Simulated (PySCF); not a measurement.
# CCSD(T)/STO-6G run of CSe (SMILES [C][Se])

What is the vertical singlet–triplet gap of CSe at CCSD(T)/STO-6G? 

Program for the calculation: PySCF 2.14.0.

15 further runs of the same task are left out: 6 that didn't finish, 9 set aside as unsound or not needed.

## (1) The molecule

CSe has 2 atoms, charge 0, and is taken as a singlet. SMILES: `[C][Se]`. The shape is that of a PBE0-D4/def2-TZVP optimisation.

Bond lengths: C1–Se2 1.671 Å.

## (2) The energy at CCSD(T)/STO-6G

input.xyz

```xyz
2

C      0.000000     0.000000    -0.008520
Se     0.000000     0.000000     1.662780
```

calc.py

```python
from pyscf import gto, cc

mol = gto.Mole()
mol.atom = 'input.xyz'
mol.verbose = 4
mol.max_memory = 1860
mol.basis = 'sto-6g'
mol.build()

mf = mol.RHF()
mf.conv_tol = 1e-10
mf.kernel()
if not mf.converged:
    mf = mf.newton().run(mf.mo_coeff, mf.mo_occ)

mycc = cc.CCSD(mf, frozen=10)
mycc.kernel()
e_t = mycc.ccsd_t()
e_final = mycc.e_tot + e_t
print('E = %.10f Eh' % e_final)
```

Command:

```console
$ OMP_NUM_THREADS=1 python calc.py
```

The program printed:

```text
PySCF version 2.14.0

[INPUT] num. atoms = 2
[INPUT] num. electrons = 40
[INPUT] charge = 0
[INPUT] spin (= nelec alpha-beta = 2S) = 0
[INPUT] symmetry False subgroup None
[INPUT] Mole.unit = angstrom
[INPUT] Symbol           X                Y                Z      unit          X                Y                Z       unit  Magmom
[INPUT]  1 C      0.000000000000   0.000000000000  -0.008520000000 AA    0.000000000000   0.000000000000  -0.016100466581 Bohr   0.0
[INPUT]  2 Se     0.000000000000   0.000000000000   1.662780000000 AA    0.000000000000   0.000000000000   3.142198805404 Bohr   0.0

nuclear repulsion = 64.5917256193861
number of shells = 11
number of NR pGTOs = 138
number of NR cGTOs = 23
basis = sto-6g
ecp = {}

******** <class 'pyscf.scf.hf.RHF'> ********
method = RHF
initial guess = minao
damping factor = 0
level_shift factor = 0
DIIS = <class 'pyscf.scf.diis.CDIIS'>
diis_start_cycle = 1
diis_space = 8
diis_damp = 0
SCF conv_tol = 1e-10
SCF conv_tol_grad = None
SCF max_cycles = 50
direct_scf = True
direct_scf_tol = 1e-13
Set gradient conv threshold to 1e-05
Initial guess from minao.
init E= -2422.52249251088
  HOMO = -0.384704293599528  LUMO = -0.0826164449323644  gap/eV = 8.22023
cycle= 1 E= -2425.16306224538  delta_E= -2.64  |g|= 0.625  |ddm|= 2.14
  HOMO = -0.332883207816991  LUMO = 0.0771945206637065  gap/eV = 11.15878
cycle= 2 E= -2425.07784137766  delta_E= 0.0852  |g|= 0.87  |ddm|= 2.05
  HOMO = -0.327284894968645  LUMO = 0.181264542793498  gap/eV = 13.83834
cycle= 3 E= -2425.33773607356  delta_E= -0.26  |g|= 0.0334  |ddm|= 1.06
  HOMO = -0.343670671147236  LUMO = 0.203162533156968  gap/eV = 14.88009
cycle= 4 E= -2425.33876904291  delta_E= -0.00103  |g|= 0.0164  |ddm|= 0.129
  HOMO = -0.341590617800485  LUMO = 0.198293416359788  gap/eV = 14.69099
cycle= 5 E= -2425.33894410864  delta_E= -0.000175  |g|= 0.00564  |ddm|= 0.0493
  HOMO = -0.341065668008698  LUMO = 0.197981791696687  gap/eV = 14.66823
cycle= 6 E= -2425.3389678112  delta_E= -2.37e-05  |g|= 0.000581  |ddm|= 0.0223
  HOMO = -0.340898606187855  LUMO = 0.197692649688466  gap/eV = 14.65581
cycle= 7 E= -2425.33896802378  delta_E= -2.13e-07  |g|= 4.9e-05  |ddm|= 0.00212
  HOMO = -0.340892508542255  LUMO = 0.197680619012287  gap/eV = 14.65532
cycle= 8 E= -2425.33896802457  delta_E= -7.89e-10  |g|= 6.78e-06  |ddm|= 8.3e-05
  HOMO = -0.340894236474671  LUMO = 0.197683574788456  gap/eV = 14.65545
cycle= 9 E= -2425.33896802459  delta_E= -2.18e-11  |g|= 5.36e-08  |ddm|= 2.19e-05
  HOMO = -0.340894207872216  LUMO = 0.197683534903459  gap/eV = 14.65545
Extra cycle  E= -2425.33896802459  delta_E= 1.36e-12  |g|= 2.27e-08  |ddm|= 1.01e-07
converged SCF energy = -2425.33896802459

******** <class 'pyscf.cc.ccsd.CCSD'> ********
CC2 = 0
CCSD nocc = 10, nmo = 13
frozen orbitals 10
max_cycle = 50
direct = 0
conv_tol = 1e-07
conv_tol_normt = 1e-05
diis_space = 6
diis_start_cycle = 0
diis_start_energy_diff = 1e+09
Init t2, MP2 energy = -2425.45288369597  E_corr(MP2) -0.113915671380962
Init E_corr(CCSD) = -0.113915671380963
cycle = 1  E_corr(CCSD) = -0.102414448471244  dE = 0.0115012229  norm(t1,t2) = 0.110013
cycle = 2  E_corr(CCSD) = -0.117142491858367  dE = -0.0147280434  norm(t1,t2) = 0.0450391
cycle = 3  E_corr(CCSD) = -0.114748902971151  dE = 0.00239358889  norm(t1,t2) = 0.0232638
cycle = 4  E_corr(CCSD) = -0.117091172100595  dE = -0.00234226913  norm(t1,t2) = 0.00852724
cycle = 5  E_corr(CCSD) = -0.117102726185645  dE = -1.1554085e-05  norm(t1,t2) = 0.00108071
cycle = 6  E_corr(CCSD) = -0.11708258859517  dE = 2.01375905e-05  norm(t1,t2) = 0.00028158
cycle = 7  E_corr(CCSD) = -0.117078849270318  dE = 3.73932485e-06  norm(t1,t2) = 7.51113e-05
cycle = 8  E_corr(CCSD) = -0.117080486390677  dE = -1.63712036e-06  norm(t1,t2) = 2.70858e-05
cycle = 9  E_corr(CCSD) = -0.117080909322922  dE = -4.22932245e-07  norm(t1,t2) = 9.68822e-06
cycle = 10  E_corr(CCSD) = -0.117081195345758  dE = -2.86022836e-07  norm(t1,t2) = 3.41991e-06
cycle = 11  E_corr(CCSD) = -0.117081104968894  dE = 9.03768646e-08  norm(t1,t2) = 7.7087e-07
CCSD converged
E(CCSD) = -2425.456049129557  E_corr = -0.1170811049688939
CCSD(T) correction = -0.00937058434985298
E = -2425.4654197139 Eh
```

Wall time 1.2 s (1 thread of Arm Neoverse V1, shared host); peak memory 0.12 GiB.

## (3) The triplet

job.py

```python
from pyscf import gto, cc

mol = gto.M(
    atom=[
    ('C', (0.000000, 0.000000, -0.008520)),
    ('Se', (-0.000000, -0.000000, 1.662780)),
],
    max_memory=1860,
    charge=0,
    basis='sto-6g',
    spin=2,
    verbose=3,
)

mf = mol.UHF()
mf.conv_tol = 1e-10
mf.kernel()
if not mf.converged:
    mf = mf.newton().run(mf.mo_coeff, mf.mo_occ)

mycc = cc.CCSD(mf, frozen=10)
mycc.kernel()
e_t = mycc.ccsd_t()
energy = mycc.e_tot + e_t
print('Final energy', energy)
```

Command:

```console
$ OMP_NUM_THREADS=1 python job.py
```

The program printed:

```text
WARN: HOMO -0.0826164449323644 >= LUMO -0.384704293599528

SCF not converged.
SCF energy = -2425.28971170225 after 50 cycles  <S^2> = 2.2121201  2S+1 = 3.1382289
converged SCF energy = -2425.30174509225  <S^2> = 2.5757582  2S+1 = 3.3619983
E(UCCSD) = -2425.366576976227  E_corr = -0.06483188397969734
UCCSD(T) correction = -0.000757389689064765
Final energy -2425.367334365916
```

Run time: 1.5 s. Hardware: 1 thread of Arm Neoverse V1, shared host; peak memory 0.12 GiB.

## (4) Results

Level: CCSD(T)/STO-6G, 10 core orbitals frozen.

```
                                                           quantity           value
                                              singlet: total energy  -2425.46542 Eh
                      singlet: dipole moment (Hartree–Fock density)          0.15 D
                       singlet: HOMO energy (Hartree–Fock orbitals)        -9.28 eV
                       singlet: LUMO energy (Hartree–Fock orbitals)         5.38 eV
                     singlet: HOMO–LUMO gap (Hartree–Fock orbitals)        14.66 eV
              singlet: correlation energy (10 core orbitals frozen)      -126.5 mEh
                                            singlet: (T) correction       -9.37 mEh
                                             singlet: T1 diagnostic           0.025
                                              triplet: total energy  -2425.36733 Eh
                      triplet: dipole moment (Hartree–Fock density)          0.94 D
triplet: HOMO energy (Hartree–Fock orbitals) (highest over α and β)        -5.62 eV
 triplet: LUMO energy (Hartree–Fock orbitals) (lowest over α and β)         4.20 eV
              triplet: correlation energy (10 core orbitals frozen)       -65.6 mEh
                                            triplet: (T) correction       -0.76 mEh
                         triplet: ⟨S²⟩ of the reference determinant           2.576
                                             triplet: T1 diagnostic           0.054
                   vertical energy of the triplet above the singlet        2.669 eV
```

In words: At this shape the triplet lies 2.67 eV (258 kJ/mol) above the singlet. In a minimal basis such a difference can be off by several eV, whatever the method. The T1 diagnostic (singlet) of 0.025 is above the customary mark for such species, so a single reference may not serve. The triples (singlet) make up 7.4 % of the correlation energy. ⟨S²⟩ (triplet) is 2.58 where a pure triplet has 2.00: the reference is spin-contaminated. The T1 diagnostic (triplet) of 0.054 is above the customary mark for such species, so a single reference may not serve.
